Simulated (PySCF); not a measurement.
# C3H5AlF2: core binding energies at several levels of theory, part 2 of 4

PySCF 2.14.0. Atoms count from 0. Earlier steps stand in the parts before.

### 5 Core holes by ΔSCF: PBE0, X2C

What the job is given:

```
{"job": {"kind": "xps", "xc": "PBE0"}, "charge": 0, "multiplicity": 1}
C     -1.625646     0.151079     0.605605
C     -0.878985    -0.635375    -0.173248
C      0.606758    -0.532707    -0.368791
Al     1.494940     0.699155     0.838808
F      2.876272     0.264935     1.648264
F      0.942189     2.238693     1.127076
H     -2.705783     0.006599     0.690895
H     -1.197062     0.988728     1.169885
H     -1.382840    -1.436279    -0.731288
H      0.832723    -0.246266    -1.414198
H      1.078972    -1.524316    -0.248632
```

Method: delta-SCF UKS PBE0, pcX-2 on the ionised atom, pcseg-1 elsewhere, spin-free X2C.

The log of the run:

```text
ground state, core basis on atom 0 (C), 144 functions
  cycle   1  E = -559.56254090  |g| = 7.79e-01
  cycle   2  E = -559.43122292  |g| = 1.21e+00
  cycle   3  E = -559.67553338  |g| = 8.39e-02
  cycle   4  E = -559.67706864  |g| = 3.13e-02
  cycle   5  E = -559.67730652  |g| = 8.21e-03
  cycle   6  E = -559.67732184  |g| = 2.88e-03
  cycle   7  E = -559.67732539  |g| = 4.80e-04
  E(ground) = -559.67768550 Eh
hole in C 1s of atom 0
  cycle   1  E = -548.44990414  |g| = 1.51e+00
  cycle   2  E = -548.00743630  |g| = 1.65e+00
  cycle   3  E = -548.96912899  |g| = 3.19e-01
  cycle   4  E = -549.00406530  |g| = 1.53e-01
  cycle   5  E = -549.01598771  |g| = 2.55e-02
  cycle   6  E = -549.01635440  |g| = 8.76e-03
  cycle   7  E = -549.01640369  |g| = 4.49e-03
  cycle   8  E = -549.01643656  |g| = 2.06e-03
  cycle   9  E = -549.01644952  |g| = 1.34e-03
  cycle  10  E = -549.01645234  |g| = 5.66e-04
  cycle  11  E = -549.01645266  |g| = 1.33e-04
  E(ion) = -549.01674931 Eh   <S^2> = 0.7779   hole on atom = 1.000   binding energy = 290.099 eV
ground state, core basis on atom 1 (C), 144 functions
  cycle   1  E = -559.67793899  |g| = 5.97e-02
  cycle   2  E = -559.67778680  |g| = 3.06e-02
  cycle   3  E = -559.67775651  |g| = 3.22e-02
  cycle   4  E = -559.67802337  |g| = 1.54e-03
  cycle   5  E = -559.67802199  |g| = 2.10e-04
  E(ground) = -559.67838974 Eh
hole in C 1s of atom 1
  cycle   1  E = -548.43103105  |g| = 1.52e+00
  cycle   2  E = -547.88374874  |g| = 1.75e+00
  cycle   3  E = -548.92887751  |g| = 3.86e-01
  cycle   4  E = -548.97824042  |g| = 1.86e-01
  cycle   5  E = -548.99579641  |g| = 3.02e-02
  cycle   6  E = -548.99631253  |g| = 9.93e-03
  cycle   7  E = -548.99641785  |g| = 5.35e-03
  cycle   8  E = -548.99649666  |g| = 3.56e-03
  cycle   9  E = -548.99653960  |g| = 2.44e-03
  cycle  10  E = -548.99655421  |g| = 7.86e-04
  cycle  11  E = -548.99655515  |g| = 1.97e-04
  E(ion) = -548.99689647 Eh   <S^2> = 0.7943   hole on atom = 1.000   binding energy = 290.658 eV
ground state, core basis on atom 2 (C), 144 functions
  cycle   1  E = -559.67757689  |g| = 5.88e-02
  cycle   2  E = -559.67756257  |g| = 1.75e-02
  cycle   3  E = -559.67755783  |g| = 1.78e-02
  cycle   4  E = -559.67763318  |g| = 2.53e-03
  cycle   5  E = -559.67763418  |g| = 2.67e-04
  E(ground) = -559.67797617 Eh
hole in C 1s of atom 2
  cycle   1  E = -548.44327488  |g| = 1.52e+00
  cycle   2  E = -548.01582876  |g| = 1.65e+00
  cycle   3  E = -548.96438686  |g| = 3.15e-01
  cycle   4  E = -548.98802415  |g| = 2.08e-01
  cycle   5  E = -549.00871128  |g| = 2.72e-02
  cycle   6  E = -549.00903657  |g| = 8.88e-03
  cycle   7  E = -549.00907556  |g| = 2.99e-03
  cycle   8  E = -549.00908025  |g| = 1.61e-03
  cycle   9  E = -549.00908230  |g| = 5.58e-04
  cycle  10  E = -549.00908332  |g| = 1.76e-04
  E(ion) = -549.00945536 Eh   <S^2> = 0.7632   hole on atom = 1.000   binding energy = 290.305 eV
ground state, core basis on atom 3 (Al), 155 functions
  cycle   1  E = -559.73287080  |g| = 1.81e-01
  cycle   2  E = -559.73302656  |g| = 3.89e-02
  cycle   3  E = -559.73298309  |g| = 3.59e-02
  cycle   4  E = -559.73325395  |g| = 1.00e-02
  cycle   5  E = -559.73327679  |g| = 1.86e-03
  cycle   6  E = -559.73327831  |g| = 1.46e-04
  E(ground) = -559.73352997 Eh
hole in Al 1s of atom 3
  cycle   1  E = -501.17097652  |g| = 4.01e+00
  cycle   2  E = -500.47850508  |g| = 2.10e+00
  cycle   3  E = -501.44071278  |g| = 1.09e+00
  cycle   4  E = -502.12949072  |g| = 2.13e-01
  cycle   5  E = -502.15017413  |g| = 1.45e-01
  cycle   6  E = -502.15754610  |g| = 4.82e-02
  cycle   7  E = -502.15849009  |g| = 1.67e-02
  cycle   8  E = -502.15860143  |g| = 5.62e-03
  cycle   9  E = -502.15861648  |g| = 1.51e-03
  cycle  10  E = -502.15861705  |g| = 6.76e-04
  cycle  11  E = -502.15861811  |g| = 1.30e-04
  E(ion) = -502.15890046 Eh   <S^2> = 0.7517   hole on atom = 1.000   binding energy = 1566.685 eV
hole in Al 2p of atom 3
  cycle   1  E = -556.46973583  |g| = 1.07e+00
  cycle   2  E = -556.56144698  |g| = 7.58e-01
  cycle   3  E = -556.69183058  |g| = 2.85e-01
  cycle   4  E = -556.71932814  |g| = 5.49e-02
  cycle   5  E = -556.72018359  |g| = 1.87e-02
  cycle   6  E = -556.72036910  |g| = 4.49e-03
  cycle   7  E = -556.72037922  |g| = 1.17e-03
  cycle   8  E = -556.72037998  |g| = 7.88e-04
  cycle   9  E = -556.72038063  |g| = 1.53e-04
  E(ion) = -556.72066467 Eh   <S^2> = 0.7519   hole on atom = 1.003   binding energy = 81.984 eV
  2p3/2 = 81.699 eV   2p1/2 = 82.152 eV
ground state, core basis on atom 4 (F), 144 functions
  cycle   1  E = -559.72788555  |g| = 1.10e-01
  cycle   2  E = -559.72777154  |g| = 4.25e-02
  cycle   3  E = -559.72770883  |g| = 4.77e-02
  cycle   4  E = -559.72804100  |g| = 1.70e-03
  cycle   5  E = -559.72804168  |g| = 6.65e-04
  cycle   6  E = -559.72804209  |g| = 1.50e-04
  E(ground) = -559.72785353 Eh
hole in F 1s of atom 4
  cycle   1  E = -533.43520758  |g| = 2.60e+00
  cycle   2  E = -533.63389003  |g| = 1.94e+00
  cycle   3  E = -534.32123678  |g| = 2.19e-01
  cycle   4  E = -534.32353753  |g| = 1.54e-01
  cycle   5  E = -534.33414311  |g| = 1.86e-02
  cycle   6  E = -534.33426921  |g| = 9.93e-03
  cycle   7  E = -534.33431764  |g| = 2.16e-03
  cycle   8  E = -534.33431972  |g| = 8.02e-04
  cycle   9  E = -534.33432010  |g| = 1.97e-04
  E(ion) = -534.33401528 Eh   <S^2> = 0.7550   hole on atom = 1.000   binding energy = 691.002 eV
```

It took 46 s on 1 thread of Arm Neoverse V1, shared host; peak memory 0.64 GiB.

The holes in one table. −ε is the ground-state orbital energy:

| hole | stands for | environment | ΔSCF (eV; 2p as the shell's mean) | −ε (eV) | ⟨S²⟩ |
| --- | --- | --- | --- | --- | --- |
| C1s on C0 | C0 | terminal =CH2 carbon | 290.10 | 278.5 | 0.778 |
| C1s on C1 | C1 | alkene CH | 290.66 | 279.1 | 0.794 |
| C1s on C2 | C2 | allylic sp3 CH2 bonded to Al | 290.31 | 278.7 | 0.763 |
| Al1s on Al3 | Al3 | aluminium bonded to C, 2 F | 1566.69 | 1531.6 | 0.752 |
| Al2p on Al3 | Al3 | aluminium bonded to C, 2 F | 81.85 | 74.4 | 0.752 |
| F1s on F4 | F4, F5 | fluorine bonded to Al | 691.00 | 673.7 | 0.755 |

Each hole run stands for the others of its class of like atoms.

With the spin-orbit splitting: Al3 2p3/2 81.70, 2p1/2 82.15 eV. The table gives each 2p level as the mean over the whole 2p shell (two parts 2p3/2, one part 2p1/2), which differs a little from the single hole in the log.

### 6 Core-electron binding energies: PBE, X2C

Same as in step 5 but for these lines:

```diff
@@ -1,2 +1,2 @@
-{"job": {"kind": "xps", "xc": "PBE0"}, "charge": 0, "multiplicity": 1}
+{"job": {"kind": "xps", "xc": "PBE"}, "charge": 0, "multiplicity": 1}
 C     -1.625646     0.151079     0.605605
```

Level: delta-SCF UKS PBE, pcX-2 on the ionised atom, pcseg-1 elsewhere, spin-free X2C.

The log of the run:

```text
ground state, core basis on atom 0 (C), 144 functions
  cycle   1  E = -559.48133821  |g| = 8.99e-01
  cycle   2  E = -558.99401131  |g| = 1.89e+00
  cycle   3  E = -559.63659277  |g| = 2.08e-01
  cycle   4  E = -559.64672850  |g| = 6.14e-02
  cycle   5  E = -559.64750651  |g| = 2.48e-02
  cycle   6  E = -559.64763900  |g| = 9.10e-03
  cycle   7  E = -559.64766112  |g| = 2.45e-03
  cycle   8  E = -559.64766286  |g| = 7.10e-04
  cycle   9  E = -559.64766183  |g| = 1.16e-04
  E(ground) = -559.64808494 Eh
hole in C 1s of atom 0
  cycle   1  E = -548.43454941  |g| = 1.52e+00
  cycle   2  E = -547.21901976  |g| = 2.12e+00
  cycle   3  E = -548.90471896  |g| = 4.67e-01
  cycle   4  E = -548.94583215  |g| = 3.90e-01
  cycle   5  E = -548.99621575  |g| = 1.09e-01
  cycle   6  E = -549.00037544  |g| = 4.06e-02
  cycle   7  E = -549.00114408  |g| = 5.02e-03
  cycle   8  E = -549.00115423  |g| = 3.49e-03
  cycle   9  E = -549.00115914  |g| = 1.07e-03
  cycle  10  E = -549.00115992  |g| = 4.92e-04
  E(ion) = -549.00148743 Eh   <S^2> = 0.7689   hole on atom = 1.000   binding energy = 289.709 eV
ground state, core basis on atom 1 (C), 144 functions
  cycle   1  E = -559.64790853  |g| = 7.42e-02
  cycle   2  E = -559.64725202  |g| = 5.40e-02
  cycle   3  E = -559.64671089  |g| = 6.95e-02
  cycle   4  E = -559.64802037  |g| = 6.72e-03
  cycle   5  E = -559.64803191  |g| = 6.11e-04
  cycle   6  E = -559.64803147  |g| = 3.61e-04
  E(ground) = -559.64845846 Eh
hole in C 1s of atom 1
  cycle   1  E = -548.41573470  |g| = 1.53e+00
  cycle   2  E = -545.17120886  |g| = 2.63e+00
  cycle   3  E = -548.52095736  |g| = 1.04e+00
  cycle   4  E = -548.90079159  |g| = 4.27e-01
  cycle   5  E = -548.95533111  |g| = 2.22e-01
  cycle   6  E = -548.97589795  |g| = 9.28e-02
  cycle   7  E = -548.98039394  |g| = 2.40e-02
  cycle   8  E = -548.98064337  |g| = 4.77e-03
  cycle   9  E = -548.98065536  |g| = 2.44e-03
  cycle  10  E = -548.98066163  |g| = 9.23e-04
  cycle  11  E = -548.98066147  |g| = 9.00e-04
  cycle  12  E = -548.98066253  |g| = 2.61e-04
  E(ion) = -548.98104606 Eh   <S^2> = 0.7764   hole on atom = 1.000   binding energy = 290.275 eV
ground state, core basis on atom 2 (C), 144 functions
  cycle   1  E = -559.64740593  |g| = 7.28e-02
  cycle   2  E = -559.64728012  |g| = 2.83e-02
  cycle   3  E = -559.64710151  |g| = 3.92e-02
  cycle   4  E = -559.64746176  |g| = 7.08e-03
  cycle   5  E = -559.64747356  |g| = 1.12e-03
  cycle   6  E = -559.64747405  |g| = 3.92e-04
  E(ground) = -559.64787133 Eh
hole in C 1s of atom 2
  cycle   1  E = -548.42535617  |g| = 1.53e+00
  cycle   2  E = -547.31346607  |g| = 2.11e+00
  cycle   3  E = -548.86119904  |g| = 5.25e-01
  cycle   4  E = -548.87102840  |g| = 4.90e-01
  cycle   5  E = -548.99111077  |g| = 6.70e-02
  cycle   6  E = -548.99269877  |g| = 3.75e-02
  cycle   7  E = -548.99327094  |g| = 9.80e-03
  cycle   8  E = -548.99330648  |g| = 2.87e-03
  cycle   9  E = -548.99331046  |g| = 5.03e-04
  cycle  10  E = -548.99331039  |g| = 1.92e-04
  E(ion) = -548.99374816 Eh   <S^2> = 0.7608   hole on atom = 1.000   binding energy = 289.913 eV
ground state, core basis on atom 3 (Al), 155 functions
  cycle   1  E = -559.70215385  |g| = 2.31e-01
  cycle   2  E = -559.70211404  |g| = 6.08e-02
  cycle   3  E = -559.70145387  |g| = 7.22e-02
  cycle   4  E = -559.70246957  |g| = 3.01e-02
  cycle   5  E = -559.70270557  |g| = 6.80e-03
  cycle   6  E = -559.70271569  |g| = 5.29e-04
  cycle   7  E = -559.70271542  |g| = 3.04e-04
  E(ground) = -559.70301543 Eh
hole in Al 1s of atom 3
  cycle   1  E = -501.17191224  |g| = 4.04e+00
  cycle   2  E = -499.76155574  |g| = 2.58e+00
  cycle   3  E = -497.59916226  |g| = 2.09e+00
  cycle   4  E = -501.68693247  |g| = 1.12e+00
  cycle   5  E = -502.14763415  |g| = 2.33e-01
  cycle   6  E = -502.16290016  |g| = 1.33e-01
  cycle   7  E = -502.16923378  |g| = 5.90e-02
  cycle   8  E = -502.17050044  |g| = 3.75e-02
  cycle   9  E = -502.17122692  |g| = 8.42e-03
  cycle  10  E = -502.17125908  |g| = 3.03e-03
  cycle  11  E = -502.17126226  |g| = 7.84e-04
  cycle  12  E = -502.17126234  |g| = 3.51e-04
  E(ion) = -502.17160635 Eh   <S^2> = 0.7514   hole on atom = 1.000   binding energy = 1565.509 eV
hole in Al 2p of atom 3
  cycle   1  E = -556.44848001  |g| = 1.08e+00
  cycle   2  E = -555.02366505  |g| = 1.54e+00
  cycle   3  E = -556.41685839  |g| = 6.66e-01
  cycle   4  E = -556.68856145  |g| = 1.29e-01
  cycle   5  E = -556.69998700  |g| = 9.50e-02
  cycle   6  E = -556.70336626  |g| = 5.15e-02
  cycle   7  E = -556.70441893  |g| = 1.85e-02
  cycle   8  E = -556.70457951  |g| = 7.38e-03
  cycle   9  E = -556.70460796  |g| = 1.77e-03
  cycle  10  E = -556.70460786  |g| = 1.09e-03
  cycle  11  E = -556.70460821  |g| = 1.82e-04
  E(ion) = -556.70495177 Eh   <S^2> = 0.7518   hole on atom = 1.003   binding energy = 81.581 eV
  2p3/2 = 81.270 eV   2p1/2 = 81.741 eV
ground state, core basis on atom 4 (F), 144 functions
  cycle   1  E = -559.69773044  |g| = 1.39e-01
  cycle   2  E = -559.69715765  |g| = 7.15e-02
  cycle   3  E = -559.69644379  |g| = 9.85e-02
  cycle   4  E = -559.69797173  |g| = 5.98e-03
  cycle   5  E = -559.69798045  |g| = 2.69e-03
  cycle   6  E = -559.69798121  |g| = 8.70e-04
  cycle   7  E = -559.69798143  |g| = 2.31e-04
  E(ground) = -559.69769905 Eh
hole in F 1s of atom 4
  cycle   1  E = -533.40902066  |g| = 2.62e+00
  cycle   2  E = -532.45036880  |g| = 2.48e+00
  cycle   3  E = -534.00853210  |g| = 7.30e-01
  cycle   4  E = -534.24325382  |g| = 3.62e-01
  cycle   5  E = -534.31070892  |g| = 8.94e-02
  cycle   6  E = -534.31136438  |g| = 7.90e-02
  cycle   7  E = -534.31448975  |g| = 1.37e-02
  cycle   8  E = -534.31457735  |g| = 5.44e-03
  cycle   9  E = -534.31458942  |g| = 1.80e-03
  cycle  10  E = -534.31459181  |g| = 2.40e-04
  E(ion) = -534.31415871 Eh   <S^2> = 0.7540   hole on atom = 1.000   binding energy = 690.721 eV
```

It took 23 s on 1 thread of Arm Neoverse V1, shared host; peak memory 0.56 GiB.

Binding energies by hole, beside the orbital energy of the ground state; the difference holds orbital relaxation and, for a density functional, its self-interaction error:

| hole | stands for | environment | ΔSCF (eV; 2p as the shell's mean) | −ε (eV) | ⟨S²⟩ |
| --- | --- | --- | --- | --- | --- |
| C1s on C0 | C0 | terminal =CH2 carbon | 289.71 | 269.2 | 0.769 |
| C1s on C1 | C1 | alkene CH | 290.28 | 269.8 | 0.776 |
| C1s on C2 | C2 | allylic sp3 CH2 bonded to Al | 289.91 | 269.5 | 0.761 |
| Al1s on Al3 | Al3 | aluminium bonded to C, 2 F | 1565.51 | 1510.2 | 0.751 |
| Al2p on Al3 | Al3 | aluminium bonded to C, 2 F | 81.43 | 69.5 | 0.752 |
| F1s on F4 | F4, F5 | fluorine bonded to Al | 690.72 | 659.7 | 0.754 |

Each hole run stands for the others of its class of like atoms.

With the spin-orbit splitting: Al3 2p3/2 81.27, 2p1/2 81.74 eV. The table gives each 2p level as the mean over the whole 2p shell (two parts 2p3/2, one part 2p1/2), which differs a little from the single hole in the log.

### 7 Core holes by ΔSCF: HF, X2C

Same as in step 6 but for these lines:

```diff
@@ -1,2 +1,2 @@
-{"job": {"kind": "xps", "xc": "PBE"}, "charge": 0, "multiplicity": 1}
+{"job": {"kind": "xps", "xc": "HF"}, "charge": 0, "multiplicity": 1}
 C     -1.625646     0.151079     0.605605
```

Level: delta-SCF UKS HF, pcX-2 on the ionised atom, pcseg-1 elsewhere, spin-free X2C.

The log of the run:

```text
ground state, core basis on atom 0 (C), 144 functions
  cycle   1  E = -557.84191233  |g| = 7.15e-01
  cycle   2  E = -557.93300241  |g| = 4.58e-01
  cycle   3  E = -557.96815627  |g| = 5.85e-02
  cycle   4  E = -557.96983668  |g| = 1.03e-02
  cycle   5  E = -557.96990355  |g| = 3.77e-03
  cycle   6  E = -557.96991278  |g| = 1.31e-03
  cycle   7  E = -557.96991424  |g| = 4.02e-04
  E(ground) = -557.96991424 Eh
hole in C 1s of atom 0
  cycle   1  E = -546.72790884  |g| = 1.49e+00
  cycle   2  E = -547.05814432  |g| = 8.43e-01
  cycle   3  E = -547.29114144  |g| = 1.19e-01
  cycle   4  E = -547.29834526  |g| = 3.60e-02
  cycle   5  E = -547.29951122  |g| = 2.08e-02
  cycle   6  E = -547.30072403  |g| = 1.29e-02
  cycle   7  E = -547.30145457  |g| = 9.12e-03
  cycle   8  E = -547.30189059  |g| = 6.20e-03
  cycle   9  E = -547.30213898  |g| = 2.61e-03
  cycle  10  E = -547.30218072  |g| = 8.51e-04
  cycle  11  E = -547.30218286  |g| = 3.47e-04
  E(ion) = -547.30218286 Eh   <S^2> = 0.8781   hole on atom = 1.000   binding energy = 290.284 eV
ground state, core basis on atom 1 (C), 144 functions
  cycle   1  E = -557.97145958  |g| = 2.69e-02
  cycle   2  E = -557.97153260  |g| = 5.89e-03
  cycle   3  E = -557.97153943  |g| = 3.35e-03
  cycle   4  E = -557.97154210  |g| = 3.14e-04
  E(ground) = -557.97154210 Eh
hole in C 1s of atom 1
  cycle   1  E = -546.71054225  |g| = 1.49e+00
  cycle   2  E = -547.00189002  |g| = 9.04e-01
  cycle   3  E = -547.27245089  |g| = 1.35e-01
  cycle   4  E = -547.28156105  |g| = 3.82e-02
  cycle   5  E = -547.28297830  |g| = 2.36e-02
  cycle   6  E = -547.28463172  |g| = 1.82e-02
  cycle   7  E = -547.28628355  |g| = 1.53e-02
  cycle   8  E = -547.28789325  |g| = 1.18e-02
  cycle   9  E = -547.28926107  |g| = 4.83e-03
  cycle  10  E = -547.28935339  |g| = 1.90e-03
  cycle  11  E = -547.28936480  |g| = 6.72e-04
  cycle  12  E = -547.28936572  |g| = 3.10e-04
  E(ion) = -547.28936572 Eh   <S^2> = 1.0374   hole on atom = 1.000   binding energy = 290.677 eV
ground state, core basis on atom 2 (C), 144 functions
  cycle   1  E = -557.97130665  |g| = 2.76e-02
  cycle   2  E = -557.97140436  |g| = 4.85e-03
  cycle   3  E = -557.97141125  |g| = 2.23e-03
  cycle   4  E = -557.97141259  |g| = 4.22e-04
  E(ground) = -557.97141259 Eh
hole in C 1s of atom 2
  cycle   1  E = -546.73143880  |g| = 1.50e+00
  cycle   2  E = -547.07890321  |g| = 7.92e-01
  cycle   3  E = -547.28829392  |g| = 1.10e-01
  cycle   4  E = -547.29349538  |g| = 2.72e-02
  cycle   5  E = -547.29405669  |g| = 1.54e-02
  cycle   6  E = -547.29447572  |g| = 8.29e-03
  cycle   7  E = -547.29464511  |g| = 3.39e-03
  cycle   8  E = -547.29467359  |g| = 1.98e-03
  cycle   9  E = -547.29468602  |g| = 1.66e-03
  cycle  10  E = -547.29469578  |g| = 1.60e-03
  cycle  11  E = -547.29471014  |g| = 1.56e-03
  cycle  12  E = -547.29475374  |g| = 1.45e-03
  cycle  13  E = -547.29489392  |g| = 9.46e-04
  cycle  14  E = -547.29491180  |g| = 4.57e-04
  E(ion) = -547.29491180 Eh   <S^2> = 0.8189   hole on atom = 1.000   binding energy = 290.522 eV
ground state, core basis on atom 3 (Al), 155 functions
  cycle   1  E = -558.02863487  |g| = 7.21e-02
  cycle   2  E = -558.02908376  |g| = 1.09e-02
  cycle   3  E = -558.02910981  |g| = 4.61e-03
  cycle   4  E = -558.02911558  |g| = 1.17e-03
  cycle   5  E = -558.02911611  |g| = 3.35e-04
  E(ground) = -558.02911611 Eh
hole in Al 1s of atom 3
  cycle   1  E = -499.39932568  |g| = 3.96e+00
  cycle   2  E = -500.27861226  |g| = 9.39e-01
  cycle   3  E = -500.35094767  |g| = 1.10e-01
  cycle   4  E = -500.35391802  |g| = 5.43e-02
  cycle   5  E = -500.35496385  |g| = 8.50e-03
  cycle   6  E = -500.35505463  |g| = 2.62e-03
  cycle   7  E = -500.35506592  |g| = 1.30e-03
  cycle   8  E = -500.35506891  |g| = 6.54e-04
  cycle   9  E = -500.35506981  |g| = 3.22e-04
  E(ion) = -500.35506981 Eh   <S^2> = 0.7536   hole on atom = 1.000   binding energy = 1569.391 eV
hole in Al 2p of atom 3
  cycle   1  E = -554.79092101  |g| = 1.06e+00
  cycle   2  E = -555.01237762  |g| = 3.24e-01
  cycle   3  E = -555.02837427  |g| = 5.95e-02
  cycle   4  E = -555.02974388  |g| = 2.62e-02
  cycle   5  E = -555.03013931  |g| = 6.57e-03
  cycle   6  E = -555.03021235  |g| = 1.97e-03
  cycle   7  E = -555.03021913  |g| = 1.00e-03
  cycle   8  E = -555.03022104  |g| = 5.40e-04
  cycle   9  E = -555.03022168  |g| = 2.54e-04
  E(ion) = -555.03022168 Eh   <S^2> = 0.7529   hole on atom = 1.003   binding energy = 81.604 eV
  2p3/2 = 81.422 eV   2p1/2 = 81.826 eV
ground state, core basis on atom 4 (F), 144 functions
  cycle   1  E = -558.02281842  |g| = 3.91e-02
  cycle   2  E = -558.02290560  |g| = 8.95e-03
  cycle   3  E = -558.02291432  |g| = 4.84e-03
  cycle   4  E = -558.02291755  |g| = 5.20e-04
  cycle   5  E = -558.02291767  |g| = 1.22e-04
  E(ground) = -558.02291767 Eh
hole in F 1s of atom 4
  cycle   1  E = -531.73948275  |g| = 2.56e+00
  cycle   2  E = -532.41102134  |g| = 1.15e+00
  cycle   3  E = -532.62074692  |g| = 7.46e-02
  cycle   4  E = -532.62230685  |g| = 1.81e-02
  cycle   5  E = -532.62253601  |g| = 9.09e-03
  cycle   6  E = -532.62258924  |g| = 3.05e-03
  cycle   7  E = -532.62259645  |g| = 6.26e-04
  cycle   8  E = -532.62259696  |g| = 3.05e-04
  E(ion) = -532.62259696 Eh   <S^2> = 0.7607   hole on atom = 1.000   binding energy = 691.178 eV
```

Wall time 27 s (1 thread of Arm Neoverse V1, shared host); peak memory 0.56 GiB.

Binding energies by hole, beside the orbital energy of the ground state; the difference holds orbital relaxation and, for a density functional, its self-interaction error:

| hole | stands for | environment | ΔSCF (eV; 2p as the shell's mean) | −ε (eV) | ⟨S²⟩ |
| --- | --- | --- | --- | --- | --- |
| C1s on C0 | C0 | terminal =CH2 carbon | 290.28 (doubtful) | 305.9 | 0.878 |
| C1s on C1 | C1 | alkene CH | 290.68 (doubtful) | 306.4 | 1.037 |
| C1s on C2 | C2 | allylic sp3 CH2 bonded to Al | 290.52 | 305.9 | 0.819 |
| Al1s on Al3 | Al3 | aluminium bonded to C, 2 F | 1569.39 | 1595.4 | 0.754 |
| Al2p on Al3 | Al3 | aluminium bonded to C, 2 F | 81.56 | 88.1 | 0.753 |
| F1s on F4 | F4, F5 | fluorine bonded to Al | 691.18 | 715.2 | 0.761 |

Each hole run stands for the others of its class of like atoms.

Doubtful: the ion did not converge, its hole moved, or its ⟨S²⟩ is well above 0.75.

With the spin-orbit splitting: Al3 2p3/2 81.42, 2p1/2 81.83 eV. The table gives each 2p level as the mean over the whole 2p shell (two parts 2p3/2, one part 2p1/2), which differs a little from the single hole in the log.

(Continued in part 3 of 4.)
